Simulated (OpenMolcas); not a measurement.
**SnNH4F (SMILES [NH2][SnH2][F]): a chain of runs**

Wanted: a single-point energy (HF/ANO-R0), then the energy (CASSCF(2,2)/ANO-R1), then the energy along one coordinate (CASPT2(2,2)/ANO-R1), then an energy scan (SC-NEVPT2(2,2)/ANO-R1), then the energy along one coordinate (MC-PDFT[tPBE](2,2)/ANO-R1) of SnNH4F. 

The results are computed with OpenMolcas 26.06.

## Step 1: The system as given

SnNH4F: 7 atoms, total charge 0, spin state singlet. SMILES: `[NH2][SnH2][F]`. The coordinates come from a PBE0-D4/def2-TZVP relaxation. This is one conformer, not always the lowest.

Bond lengths: N1–Sn2 1.995 Å, Sn2–F3 1.926 Å, N1–H4 1.008 Å, N1–H5 1.008 Å, Sn2–H6 1.699 Å, Sn2–H7 1.699 Å. Angles: N1–Sn2–F3 105.2°, N1–Sn2–H6 111.6°, N1–Sn2–H7 111.8°, F3–Sn2–H6 103.8°, F3–Sn2–H7 103.8°, Sn2–N1–H4 117.7°, Sn2–N1–H5 117.8°, H6–Sn2–H7 119.0°, H4–N1–H5 110.3°.

## Step 2: A single-point energy at HF/ANO-R0 (sfX2C) (run 1)

File geom.xyz:

```xyz
7

N     -0.824600     0.088300    -0.943000
Sn     0.497700    -0.065100     0.542900
F      0.233900    -1.827500     1.272400
H     -1.584200     0.741400    -0.829600
H     -0.469500     0.125500    -1.885700
H      0.113100     0.971100     1.833800
H      2.094900    -0.101800    -0.036600
```

File step1.inp:

```
&GATEWAY
 Coord = geom.xyz
 Basis = ANO-R0
 Group = NoSym

&SEWARD

&SCF
 PrOrbitals = 0

&LOCALISATION
 Occupied
 Freeze
 Pipek-Mezey

&LOCALISATION
 FileOrb = $Project.LocOrb
 Virtual
 Pipek-Mezey
```

Run with:

```console
export MOLCAS_MEM=1860
pymolcas step1.inp > step1.log
```

The program printed (excerpt; [...] marks lines left out):

```text
--- Start Module: gateway ---
[...]
--- Stop Module: gateway /rc=_RC_ALL_IS_WELL_ ---
[...]
      Basis functions           41
[...]
       Convergence after  14 Iterations
[...]
::    Total SCF energy                              -6329.5993177388
[...]
      Total spin, S                                     0.0000000000
[...]
      Total electronic charge=   70.000000
      Total            charge=   -0.000000
[...]
      Dipole Moment (debye):
      Origin of the operator (angstrom)=    0.3360   -0.2519    0.4788
                   X= -1.2182E+00               Y=  1.0266E+00               Z= -1.8840E+00           Total=  2.4673E+00
      Quadrupole Moment (debye*angstrom):
[...]
--- Start Module: localisation ---
[...]
--- Stop Module: localisation /rc=_RC_ALL_IS_WELL_ ---
--- Start Module: localisation ---
[...]
--- Stop Module: localisation /rc=_RC_ALL_IS_WELL_ ---
[...]
```

Wall time 12 s (1 thread of Intel Xeon Platinum 8259CL at 2.50GHz (Skylake/Cascade Lake), shared host); peak memory 0.42 GiB.

## Step 3: A single-point energy at CASSCF(2,2)/ANO-R1 (sfX2C, RICD fitting) (run 2)

geom.xyz is that of step 2.

File step2.inp:

```
>>> EXPORT MOLCAS_PRINT=2

&GATEWAY
 Coord=geom.xyz
 Basis=ANO-R0
 Group=NoSym

&SEWARD

&RASSCF
 FileOrb=$CurrDir/step1.LocOrb
 Alter=2
 1 32 35
 1 36 40
 Spin=1
 Nactel=2 0 0
 Inactive=34
 Ras2=2
 OrbListing=Nothing
>>> COPY $Project.RunFile RUNFIL1
>>> COPY $Project.RasOrb INPORB

&GATEWAY
 Coord=geom.xyz
 Basis=ANO-R1
 Group=NoSym
 RICD

&SEWARD
>>> COPY $Project.RunFile RUNFIL2

&EXPBAS

&RASSCF
 FileOrb=$Project.ExpOrb
 Spin=1
 Nactel=2 0 0
 Inactive=34
 Ras2=2
 OrbListing=Nothing
 OrbAppear=Compact
```

Run with:

```console
export MOLCAS_MEM=1860
pymolcas step2.inp > step2.log
```

The program printed (excerpt; [...] marks lines left out):

```text
--- Start Module: gateway ---
[...]
      Basis functions           41
[...]
      Number of active orbitals                  2
[...]
      Spin quantum number                      0.0
[...]
      Active orbitals                            2
[...]
      Number of CSFs                             3
[...]
      Number of root(s) required                 1
[...]
      Convergence after 14 iterations
[...]
      printout of CI-coefficients larger than  0.05 for root  1
      energy=   -6329.617151
      conf/sym  11     Coeff  Weight
             1  20   0.99121 0.98250
             3  02  -0.13231 0.01750
      Natural orbitals and occupation numbers for root  1
      sym 1:   1.964990   0.035010
      ************************************************************************************************************************
      *                                                    Final results                                                     *
[...]
::    RASSCF root number  1 Total energy:  -6329.61715098
[...]
      Basis functions           91
[...]
      Convergence after 18 iterations
[...]
::    RASSCF root number  1 Total energy:  -6330.23509794
[...]
      Total electronic charge=   70.000000
      Total            charge=   -0.000000
[...]
```

Run time: 39 s. Hardware: 1 thread of Intel Xeon Platinum 8259CL at 2.50GHz (Skylake/Cascade Lake), shared host; peak memory 0.42 GiB.

## Step 4: An energy scan at CASPT2(2,2)/ANO-R1 (sfX2C, RICD fitting, ipea shift 0.25 Eh, pt2 variant SS) (run 3)

File step3.input:

```
>>> COPY $CurrDir/step2.RasOrb $Project.RasOrb
>>> ForEach K in (1, 2, 3, 4, 5, 6, 7, 8, 9)

&GATEWAY
 Coord
 $CurrDir/point$K.xyz
 Basis
 ANO-R1
 Group
 NoSym
 RICD

&SEWARD

&RASSCF
 FileOrb
 $Project.RasOrb
 Spin
 1
 Nactel
 2 0 0
 Inactive
 34
 Ras2
 2
 OrbListing
 Nothing
 OrbAppear
 Compact

&CASPT2
 Imaginary
 0.2
 Frozen
 20
>>> EndDo
```

Run with:

```console
export MOLCAS_MEM=1860
pymolcas step3.input > step3.log
```

The program printed:

```text
--- Start Module: gateway ---

                                              &GATEWAY

                       available to each process: 1.9 GB of memory, 1 thread

++    Symmetry information:
      ---------------------

                    Character Table for C1

                             E
                    a        1  x, y, xy, Rz, z, xz, Ry, yz, Rx, I
--

++    Basis set information:
      ----------------------

      Basis set label: N.ANO-R...3S2P1D.

      Electronic valence basis set:
      ------------------
      Associated Effective Charge   7.000000 au
      Associated Actual Charge      7.000000 au
      Nuclear Model: Finite nucleus - Gaussian distribution
        Gaussian exponent, Xi/bohr**(-2):  6.28656E+08

      Shell  nPrim  nBasis  Cartesian Spherical Contaminant
         s      13       3        X
         p       8       2        X
         d       4       1                 X

      Basis set label: SN.ANO-R...6S5P3D1F.

      Electronic valence basis set:
      ------------------
      Associated Effective Charge  50.000000 au
      Associated Actual Charge     50.000000 au
      Nuclear Model: Finite nucleus - Gaussian distribution
        Gaussian exponent, Xi/bohr**(-2):  1.90677E+08

      Shell  nPrim  nBasis  Cartesian Spherical Contaminant
         s      23       6        X
         p      18       5        X
         d      12       3                 X
         f       6       1                 X

      Basis set label: F.ANO-R...3S2P1D.

      Electronic valence basis set:
      ------------------
      Associated Effective Charge   9.000000 au
      Associated Actual Charge      9.000000 au
      Nuclear Model: Finite nucleus - Gaussian distribution
        Gaussian exponent, Xi/bohr**(-2):  5.35469E+08

      Shell  nPrim  nBasis  Cartesian Spherical Contaminant
         s      13       3        X
         p       8       2        X
         d       4       1                 X

      Basis set label: H.ANO-R...2S1P.

      Electronic valence basis set:
      ------------------
      Associated Effective Charge   1.000000 au
      Associated Actual Charge      1.000000 au
      Nuclear Model: Finite nucleus - Gaussian distribution
        Gaussian exponent, Xi/bohr**(-2):  2.12482E+09

      Shell  nPrim  nBasis  Cartesian Spherical Contaminant
         s       7       2        X
         p       4       1        X
--

++    Molecular structure info:
      -------------------------

                    ************************************************
                    **** Cartesian Coordinates / bohr, angstrom ****
                    ************************************************

     Center  Label                x              y              z                     x              y              z
        1      N1              -1.307796       0.137806      -1.500550             -0.692056       0.072924      -0.794057
        2      SN2              0.940517      -0.123021       1.025932              0.497700      -0.065100       0.542900
        3      F3               0.442007      -3.453474       2.404488              0.233900      -1.827500       1.272400
        4      H4              -2.743232       1.371987      -1.286255             -1.451656       0.726024      -0.680657
        5      H5              -0.636755       0.208104      -3.281995             -0.336956       0.110124      -1.736757
        6      H6               0.213728       1.835113       3.465380              0.113100       0.971100       1.833800
        7      H7               3.958787      -0.192374      -0.069164              2.094900      -0.101800      -0.036600

                    ***************************************
                    *    InterNuclear Distances / bohr    *
                    ***************************************

               1 N1            2 SN2           3 F3            4 H4            5 H5            6 H6
    1 N1       0.000000
    2 SN2      3.392058        0.000000
    3 F3       5.586451        3.638797        0.000000
    4 H4       1.905151        4.599051        6.859476        0.000000
    5 H5       1.904937        4.599529        6.848866        3.126475        0.000000
    6 H6       5.464096        3.211451        5.398774        5.615704        6.992678        0.000000
    7 H7       5.467613        3.211542        5.396431        6.988963        5.621536        5.534363

               7 H7
    7 H7       0.000000

                    *******************************************
                    *    InterNuclear Distances / angstrom    *
                    *******************************************

               1 N1            2 SN2           3 F3            4 H4            5 H5            6 H6
    1 N1       0.000000
    2 SN2      1.795000        0.000000
    3 F3       2.956222        1.925569        0.000000
    4 H4       1.008162        2.433713        3.629878        0.000000
    5 H5       1.008049        2.433966        3.624264        1.654459        0.000000
    6 H6       2.891475        1.699426        2.856908        2.971703        3.700366        0.000000
    7 H7       2.893336        1.699475        2.855668        3.698400        2.974789        2.928659

               7 H7
    7 H7       0.000000

                    **************************************
                    *    Valence Bond Angles / degree    *
                    **************************************
                          Atom centers                 Phi
                      4 H4       1 N1       5 H5       110.29
--

            Nuclear Potential Energy            308.02115241 au

[... 138 lines left out ...]
      Convergence after 14 iterations
[... 12 lines left out ...]
      conf/sym  11     Coeff  Weight
[... 14 lines left out ...]
      RASSCF energy for state  1                  -6330.20959318
[... 42 lines left out ...]
      Dipole Moment (debye):
[... 123 lines left out ...]
      Imaginary shift                            0.20
[... 49 lines left out ...]
      Total energy:           -6330.9933298256
[... 290 lines left out ...]
                                         RASSCF iterations: Energy and convergence statistics
[... 22 lines left out ...]
      energy=   -6330.235098
[... 11 lines left out ...]
++    Final optimization conditions:
[... 17 lines left out ...]
      Von Neumann Entropy (Root   1) =  0.09165
[... 110 lines left out ...]
 ###    WARNING: User changed nr of frozen orbitals.                         ###
[... 89 lines left out ...]
      Reference energy:       -6330.2350982368
[... 227 lines left out ...]
      Nuclear repulsion energy =  284.70901635
[... 90 lines left out ...]
      printout of CI-coefficients larger than  0.05 for root  1
[... 9 lines left out ...]
      *                                                    Final results                                                     *
[... 19 lines left out ...]
::    RASSCF root number  1 Total energy:  -6330.22469265
[... 99 lines left out ...]
      Spin density orbitals for root   1 are written to the SPDORB.1 file
[... 99 lines left out ...]
  FINAL CASPT2 RESULT:
[... 29 lines left out ...]
::    CASPT2 Root  1     Total energy:  -6331.00044510
[... 288 lines left out ...]
      Note: transformation to natural orbitals
[... 8 lines left out ...]
      Natural orbitals and occupation numbers for root  1
[... 20 lines left out ...]
      Final state energy(ies):
[... 101 lines left out ...]
      Natural orbitals for root   1 are written to the RASORB.1 file
[... 72 lines left out ...]
 Compute H0 matrices for state    1
[... 34 lines left out ...]
      Reference weight:           0.84301
[... 304 lines left out ...]
      Convergence after 16 iterations
[... 12 lines left out ...]
      conf/sym  11     Coeff  Weight
[... 14 lines left out ...]
      RASSCF energy for state  1                  -6330.14836362
[... 42 lines left out ...]
      Dipole Moment (debye):
[... 123 lines left out ...]
      Imaginary shift                            0.20
[... 49 lines left out ...]
      Total energy:           -6330.9135233680
[... 296 lines left out ...]
                                         RASSCF iterations: Energy and convergence statistics
[... 22 lines left out ...]
      energy=   -6330.132884
[... 11 lines left out ...]
++    Final optimization conditions:
[... 17 lines left out ...]
      Von Neumann Entropy (Root   1) =  0.90271
[... 110 lines left out ...]
 ###    WARNING: User changed nr of frozen orbitals.                         ###
[... 85 lines left out ...]
      Reference energy:       -6330.1328837109
[... 229 lines left out ...]
      Nuclear repulsion energy =  234.54874561
[... 90 lines left out ...]
      printout of CI-coefficients larger than  0.05 for root  1
[... 9 lines left out ...]
      *                                                    Final results                                                     *
[... 19 lines left out ...]
::    RASSCF root number  1 Total energy:  -6330.13127356
[... 99 lines left out ...]
      Spin density orbitals for root   1 are written to the SPDORB.1 file
[... 95 lines left out ...]
  FINAL CASPT2 RESULT:
[... 30 lines left out ...]
::    CASPT2 Root  1     Total energy:  -6330.88737546
[... 288 lines left out ...]
      Note: transformation to natural orbitals
[... 8 lines left out ...]
      Natural orbitals and occupation numbers for root  1
[... 20 lines left out ...]
      Final state energy(ies):
[... 101 lines left out ...]
      Natural orbitals for root   1 are written to the RASORB.1 file
[... 72 lines left out ...]
 Compute H0 matrices for state    1
[... 31 lines left out ...]
      Reference weight:           0.84710
[... 303 lines left out ...]
      Convergence after  9 iterations
[... 12 lines left out ...]
      conf/sym  11     Coeff  Weight
[... 14 lines left out ...]
      RASSCF energy for state  1                  -6330.13032035
[... 42 lines left out ...]
      Dipole Moment (debye):
[... 50 lines left out ...]
      NBO located      1.000 non-bonded electrons on atom SN2
      NBO located      1.000 non-bonded electrons on atom SN2
      NBO located      1.000 non-bonded electrons on atom SN2
      NBO located      1.000 non-bonded electrons on atom SN2
      NBO located      1.000 non-bonded electrons on atom SN2
      NBO located      1.000 non-bonded electrons on atom SN2
      NBO located      1.000 non-bonded electrons on atom SN2
      NBO located      1.000 non-bonded electrons on atom SN2
      NBO located      1.000 non-bonded electrons on atom SN2
      NBO located      1.000 non-bonded electrons on atom SN2
      NBO located      1.000 non-bonded electrons on atom SN2
      NBO located      1.000 non-bonded electrons on atom F3
      The remaining   11.470 electrons are to be considered as diffuse
--

--

      Average orbitals are written to the RASORB file
      Natural orbitals for root   1 are written to the RASORB.1 file
      Spin density orbitals for root   1 are written to the SPDORB.1 file

--- Stop Module: rasscf /rc=_RC_ALL_IS_WELL_ ---
--- Module rasscf spent 4 seconds ---

--- Start Module: caspt2 ---

                                              &CASPT2

                       available to each process: 1.9 GB of memory, 1 thread

 ###############################################################################
 ###    WARNING: User changed nr of frozen orbitals.                         ###
 ###############################################################################

++    Wave function specifications:
      -----------------------------

      Number of closed shell electrons          28
      Number of electrons in active shells       2
      Max number of holes in RAS1 space          0
      Max number of electrons in RAS3 space      0
      Number of inactive orbitals               14
      Number of active orbitals                  2
      Number of secondary orbitals              55
      Spin quantum number                      0.0
      State symmetry                             1
      Number of CSFs                             3
      Number of CASSCF root(s) available         1
      CASPT2 state passed to geometry opt.       1
      A file JOBMIX will be created
      This is a CASSCF or RASSCF reference function
--

++    Orbital specifications:
      -----------------------

      Symmetry species                           1
                                                 a
      Frozen orbitals                           20
      Inactive orbitals                         14
      Active orbitals                            2
      Secondary orbitals                        55
      Deleted orbitals                           0
      Number of basis functions                 91
--

++    CASPT2 specifications:
      ----------------------

      Type of calculation                        SS-CASPT2
      Fock operator                              state-specific
      IPEA shift                                 0.25
      Real shift                                 0.00
      Imaginary shift                            0.20
      The input orbitals will be transformed to quasi-canonical
--

--------------------------------------------------------------------------------
 Estimated memory requirements:
  POLY3 :                   250070
  RHS:                      593564
  SIGMA :                   573400
  PRPCTL:                        0
 Available workspace:    232486506

++ CASPT2 computation for group   1

********************************************************************************
 Multi-State initialization phase begins for group   1
--------------------------------------------------------------------------------
********************************************************************************
 Compute H0 matrices for state    1
--------------------------------------------------------------------------------
--------------------------------------------------------------------------------
 H0 matrices have been computed.

********************************************************************************
  CASPT2 EQUATION SOLUTION
--------------------------------------------------------------------------------

  Total nr of CASPT2 parameters:
   Before reduction:      416318
   After  reduction:      407958

 Variance of |WF0>:       3.8185131935

 The contributions to the second order correlation energy in atomic units.
-----------------------------------------------------------------------------------------------------------------------------
  IT.      VJTU        VJTI        ATVX        AIVX        VJAI        BVAT        BJAT        BJAI        TOTAL       RNORM
-----------------------------------------------------------------------------------------------------------------------------
   1     0.000000   -0.000001    0.000000   -0.010654   -0.019524   -0.000004   -0.064326   -0.657721   -0.752229    0.000728
   2     0.000000   -0.000001    0.000000   -0.010676   -0.019528   -0.000004   -0.064365   -0.657726   -0.752300    0.000043
   3     0.000000   -0.000001    0.000000   -0.010676   -0.019529   -0.000004   -0.064366   -0.657726   -0.752301    0.000004
-----------------------------------------------------------------------------------------------------------------------------

  FINAL CASPT2 RESULT:

      Reference energy:       -6330.1303203514
      E2 (Non-variational):      -0.7523002760
      Shift correction:          -0.0022403836
      E2 (Variational):          -0.7545406597
      Total energy:           -6330.8848610110
      Residual norm:              0.0000002447
      Reference weight:           0.84724

      Contributions to the CASPT2 correlation energy
      Active & Virtual Only:         -0.0000036186
      One Inactive Excited:          -0.0750416746
      Two Inactive Excited:          -0.6772549828

++ Denominators, etc.
--------------------------------------------------------------------------------------------------------------
 Report on small energy denominators, large coefficients, and large energy contributions.
CASE  SYMM ACTIVE-MIX  NON-ACTIVE INDICES          DENOMINATOR     RHS VALUE       COEFFICIENT     CONTRIBUTION
BJATM    1  Mu1.0002  In1.029 Se1.056 Se1.053       2.77703979      0.07036635     -0.02530659     -0.00178073
BJAIP    1  Se1.047 In1.029 Se1.047 In1.029         2.66479965      0.08547696     -0.03189665     -0.00272643
BJAIP    1  Se1.049 In1.029 Se1.049 In1.029         2.74720810      0.07663717     -0.02774927     -0.00212663
[... 10 lines of this table left out ...]
BJAIM    1  Se1.056 In1.029 Se1.059 In1.033         3.24466438     -0.08334813      0.02559053     -0.00213292
--

   (Skipping property calculation,
    use PROP keyword to activate)
--

  Total CASPT2 energies:
::    CASPT2 Root  1     Total energy:  -6330.88486101

  A NEW JOBIPH FILE NAMED 'JOBMIX' IS PREPARED.
********************************************************************************
--- Stop Module: caspt2 /rc=_RC_ALL_IS_WELL_ ---
--- Module caspt2 spent 1 second ---

>>> END FOREACH

.##################.
.# Happy landing! #.
.##################.

    Timing: Wall=238.20 User=222.95 System=15.03
```

Run time: 4 min. Hardware: 1 thread of Intel Xeon Platinum 8259CL at 2.50GHz (Skylake/Cascade Lake), shared host; peak memory 0.27 GiB.

The scan, from its lowest point:

| Sn2–N1 (Å) | energy (kJ/mol) |
| --- | --- |
| 1.795 | 55.0 |
| 1.995 | 0.0 |
| 2.194 | 36.3 |
| 2.494 | 142.0 |
| 2.893 | 264.6 |
| 3.391 | 321.9 |
| 3.990 | 333.2 |
| 4.788 | 337.2 |
| 5.985 | 339.8 |

[end of part 1 of 3]
